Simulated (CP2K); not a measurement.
# PBE/TZV2P-MOLOPT-PBE-GTH (core potential) run of SnSiH6O (SMILES [SiH3][O][SnH3])

What is the energy change on altering one bond length of SnSiH6O at PBE/TZV2P-MOLOPT-PBE-GTH (core potential)? 

The results are computed with CP2K 2026.2.

## (1) Starting point

The species is SnSiH6O (9 atoms), meant as a singlet with charge 0. SMILES: `[SiH3][O][SnH3]`. The coordinates come from a PBE0-D4/def2-TZVP relaxation.

Bond lengths: Si1–O2 1.627 Å, O2–Sn3 1.963 Å, Si1–H4 1.492 Å, Si1–H5 1.486 Å, Si1–H6 1.492 Å, Sn3–H7 1.699 Å, Sn3–H8 1.705 Å, Sn3–H9 1.705 Å. Some angles: Si1–O2–Sn3 136.6°, O2–Si1–H4 111.4°, O2–Si1–H5 109.0°, O2–Si1–H6 111.4°, O2–Sn3–H7 103.7°, O2–Sn3–H8 106.7°, O2–Sn3–H9 106.7°, H4–Si1–H5 108.8°, H4–Si1–H6 107.4°, H5–Si1–H6 108.8°.

## (2) A single-point energy at PBE/TZV2P-MOLOPT-PBE-GTH (core potential)

Input file molecule.xyz:

```xyz
9

Si    -0.707500     1.106300    -0.961800
O      0.549600     0.232700    -0.411000
Sn     0.837100    -1.145700     0.956400
H     -1.786000     0.228100    -1.502000
H     -0.233000     2.004100    -2.046400
H     -1.309600     1.937400     0.121200
H      2.493700    -1.499800     0.829900
H     -0.166000    -2.460900     0.544700
H      0.410100    -0.448400     2.452000
```

Input file molecule.inp:

```
&global
  project_name molecule
  run_type ENERGY
  print_level MEDIUM
&end global

&force_eval
  method Quickstep
  &dft
    basis_set_file_name BASIS_MOLOPT_UZH
    potential_file_name POTENTIAL_UZH
    charge 0
    multiplicity 1
    &qs
      method GPW
      eps_default 1.0E-10
    &end qs
    # real-space grids
    &mgrid
      cutoff 400
      rel_cutoff 50
      ngrids 4
    &end mgrid
    # isolated system
    &poisson
      periodic NONE
      poisson_solver MULTIPOLE
    &end poisson
    &scf
      scf_guess ATOMIC
      eps_scf 1.0E-06
      max_scf 30
      &ot ON
        minimizer DIIS
        preconditioner FULL_SINGLE_INVERSE
      &end ot
      &outer_scf
        eps_scf 1.0E-06
        max_scf 8
      &end outer_scf
    &end scf
    # exchange and correlation
    &xc
      &xc_functional PBE
      &end xc_functional
    &end xc
    # extra output
    &print
      &moments
        periodic F
        reference COM
        max_moment 1
      &end moments
      &mo_cubes
        nlumo 3
        nhomo -1
        write_cube F
      &end mo_cubes
      &hirshfeld OFF
      &end hirshfeld
    &end print
  &end dft
  # atoms, cell and kinds
  &subsys
    &cell
      abc [angstrom] 11.3 11.5 11.5
      periodic NONE
    &end cell
    &topology
      coord_file_name molecule.xyz
      coord_file_format XYZ
      &center_coordinates
      &end center_coordinates
    &end topology
    &kind Si
      basis_set TZV2P-MOLOPT-PBE-GTH-q4
      potential GTH-PBE-q4
    &end kind
    &kind O
      basis_set TZV2P-MOLOPT-PBE-GTH-q6
      potential GTH-PBE-q6
    &end kind
    &kind Sn
      basis_set TZV2P-MOLOPT-PBE-GTH-q14
      potential GTH-PBE-q14
    &end kind
    &kind H
      basis_set TZV2P-MOLOPT-PBE-GTH-q1
      potential GTH-PBE-q1
    &end kind
  &end subsys
&end force_eval
```

Started as:

```console
$ OMP_NUM_THREADS=1 cp2k.psmp -i molecule.inp > molecule.out 2>&1
```

The log of the run:

```text
CP2K| version string:                                       CP2K version 2026.2
[...]
 GLOBAL| Method name                                                        CP2K
[...]
 GLOBAL| Run type                                                         ENERGY
[...]
 DFT| Spin restricted Kohn-Sham (RKS) calculation                            RKS
 DFT| Multiplicity                                                             1
[...]
 DFT| Charge                                                                   0
[...]
 FUNCTIONAL| PBE:
 QS| Method:                                                                 GPW
[...]
 QS| Density cutoff [a.u.]:                                                200.0
[...]
 QS| Relative density cutoff [a.u.]:                                        25.0
[...]
                             - Atoms:                                          9
[...]
                             - Spherical basis functions:                    183
[...]
 Number of electrons:                                                         30
[...]
     1 OT DIIS     0.80E-01    1.7     0.15100964       -86.9090491906 -8.69E+01
[...]
     4 OT DIIS     0.80E-01    1.8     0.00000054       -91.0196555692 -1.17E-09
  *** SCF run converged in     4 steps ***
[...]
  Overlap energy of the core charge distribution:               0.00000011071829
  Self energy of the core charge distribution:               -167.59383767386038
  Core Hamiltonian energy:                                     48.90266905047791
  Hartree energy:                                              42.73192338632391
  Exchange-correlation energy:                                -15.06041044282622
  Total energy:                                               -91.01965556916647
[...]
                     Mulliken Population Analysis
 #  Atom  Element  Kind  Atomic population                           Net charge
       1     Si       1          3.473159                              0.526841
       2     O        2          6.730851                             -0.730851
       3     Sn       3         13.187565                              0.812435
       4     H        4          1.105681                             -0.105681
       5     H        4          1.093645                             -0.093645
       6     H        4          1.105546                             -0.105546
       7     H        4          1.094736                             -0.094736
       8     H        4          1.104557                             -0.104557
       9     H        4          1.104260                             -0.104260
 # Total charge                             30.000000                  0.000000
[...]
  Dipole moment [Debye]
    X=  0.3995955E+00 Y= -0.1403616E+01 Z=  0.1365050E+01  Total=      1.9982929
[...]
 HOMO - LUMO gap [eV] :    5.213109
 ENERGY| Total FORCE_EVAL ( QS ) energy [hartree]            -91.019655569166474
[...]
```

It took 62 s on 1 thread of Arm Neoverse V2, shared host; peak memory 1.1 GiB.

## (3) The distorted shape at the same level

Input file gas.inp:

```
&GLOBAL
   PROJECT_NAME gas
   RUN_TYPE ENERGY
   PRINT_LEVEL MEDIUM
&END

&FORCE_EVAL
   METHOD QUICKSTEP
   &DFT
      BASIS_SET_FILE_NAME BASIS_MOLOPT_UZH
      POTENTIAL_FILE_NAME POTENTIAL_UZH
      &QS
         METHOD GPW
         EPS_DEFAULT 1.0E-10
      &END
      ! plane-wave cutoff in Ry
      &MGRID
         CUTOFF 400
         REL_CUTOFF 50
         NGRIDS 4
      &END
      ! cluster boundary conditions
      &POISSON
         PERIODIC NONE
         POISSON_SOLVER MULTIPOLE
      &END
      ! SCF settings
      &SCF
         SCF_GUESS ATOMIC
         EPS_SCF 1.0E-06
         MAX_SCF 50
         &OT
            MINIMIZER DIIS
            PRECONDITIONER FULL_SINGLE_INVERSE
         &END
         &OUTER_SCF
            EPS_SCF 1.0E-06
            MAX_SCF 5
         &END
      &END
      ! functional
      &XC
         &XC_FUNCTIONAL PBE
         &END
      &END
      ! extra output
      &PRINT
         &MOMENTS
            PERIODIC F
            REFERENCE COM
            MAX_MOMENT 1
         &END
         &MO_CUBES
            NLUMO 1
            NHOMO -1
            WRITE_CUBE F
         &END
         &HIRSHFELD OFF
         &END
      &END
   &END
   ! structure
   &SUBSYS
      ! box in angstrom
      &CELL
         ABC 11.3 12.2 12.4
         PERIODIC NONE
      &END
      &COORD
         SCALED T
         Si   0.40607522   0.57996582   0.44106746
         O    0.51732301   0.50835926   0.48548681
         Sn   0.54276549   0.39537566   0.59576101
         H    0.31063274   0.50798221   0.39750294
         H    0.48165903   0.71242762   0.28362609
         H    0.35279204   0.64808877   0.52840617
         H    0.68936726   0.36635107   0.58555940
         H    0.45399558   0.28757238   0.56255940
         H    0.50497788   0.45253139   0.71637391
      &END
      &KIND Si
         BASIS_SET TZV2P-MOLOPT-PBE-GTH-q4
         POTENTIAL GTH-PBE-q4
      &END
      &KIND O
         BASIS_SET TZV2P-MOLOPT-PBE-GTH-q6
         POTENTIAL GTH-PBE-q6
      &END
      &KIND Sn
         BASIS_SET TZV2P-MOLOPT-PBE-GTH-q14
         POTENTIAL GTH-PBE-q14
      &END
      &KIND H
         BASIS_SET TZV2P-MOLOPT-PBE-GTH-q1
         POTENTIAL GTH-PBE-q1
      &END
   &END
&END
```

Started as:

```console
$ OMP_NUM_THREADS=1 cp2k.psmp -i gas.inp > gas.out 2>&1
```

The log of the run, cut to the lines that bear on the results:

```text
CP2K| version string:                                       CP2K version 2026.2
[...]
 GLOBAL| Method name                                                        CP2K
[...]
 GLOBAL| Run type                                                         ENERGY
[...]
 DFT| Spin restricted Kohn-Sham (RKS) calculation                            RKS
 DFT| Multiplicity                                                             1
[...]
 DFT| Charge                                                                   0
[...]
 FUNCTIONAL| PBE:
 QS| Method:                                                                 GPW
[...]
 QS| Density cutoff [a.u.]:                                                200.0
[...]
 QS| Relative density cutoff [a.u.]:                                        25.0
[...]
                             - Atoms:                                          9
[...]
                             - Spherical basis functions:                    183
[...]
 Number of electrons:                                                         30
[...]
     1 OT DIIS     0.80E-01    1.7     0.16676206       -85.9561729416 -8.60E+01
[...]
     9 OT DIIS     0.80E-01    1.8     0.00000064       -90.9104460381 -2.96E-10
  *** SCF run converged in     9 steps ***
[...]
  Overlap energy of the core charge distribution:               0.00000010162799
  Self energy of the core charge distribution:               -167.59383767386038
  Core Hamiltonian energy:                                     48.63883320603974
  Hartree energy:                                              42.96077358965699
  Exchange-correlation energy:                                -14.91621526152536
  Total energy:                                               -90.91044603806102
[...]
                     Mulliken Population Analysis
 #  Atom  Element  Kind  Atomic population                           Net charge
       1     Si       1          3.527629                              0.472371
       2     O        2          6.697631                             -0.697631
       3     Sn       3         13.167703                              0.832297
       4     H        4          1.077407                             -0.077407
[...]
  Dipole moment [Debye]
    X= -0.1034480E+00 Y= -0.2903537E+01 Z=  0.3082843E+01  Total=      4.2361715
[...]
 HOMO - LUMO gap [eV] :    2.751405
 ENERGY| Total FORCE_EVAL ( QS ) energy [hartree]            -90.910446038061025
[...]
```

Wall time 1.9 min (1 thread of Arm Neoverse V2, shared host); peak memory 1.2 GiB.

## (4) Results

At PBE/TZV2P-MOLOPT-PBE-GTH (core potential):

| quantity | value |
| --- | --- |
| first shape: total energy | -91.01966 Eh |
| first shape: dipole moment | 2.00 D |
| first shape: HOMO energy | -6.81 eV |
| first shape: LUMO energy | -1.59 eV |
| first shape: HOMO–LUMO gap | 5.21 eV |
| distorted shape: total energy | -90.91045 Eh |
| distorted shape: dipole moment | 4.24 D |
| distorted shape: HOMO energy | -5.68 eV |
| distorted shape: LUMO energy | -2.93 eV |
| distorted shape: HOMO–LUMO gap | 2.75 eV |
| energy change with the Si1–H5 bond stretched from 1.486 to 2.674 Å | 2.972 eV |

One bond (distorted shape) is far stretched, which a spin-restricted single reference describes badly; a broken-symmetry solution may lie lower. With the Si1–H5 bond stretched from 1.486 to 2.674 Å the energy rises by 2.97 eV (69 kcal/mol). The first shape isn't relaxed at this level, so the change isn't measured from a minimum. A restricted reference can't describe the breaking bond well at this length.
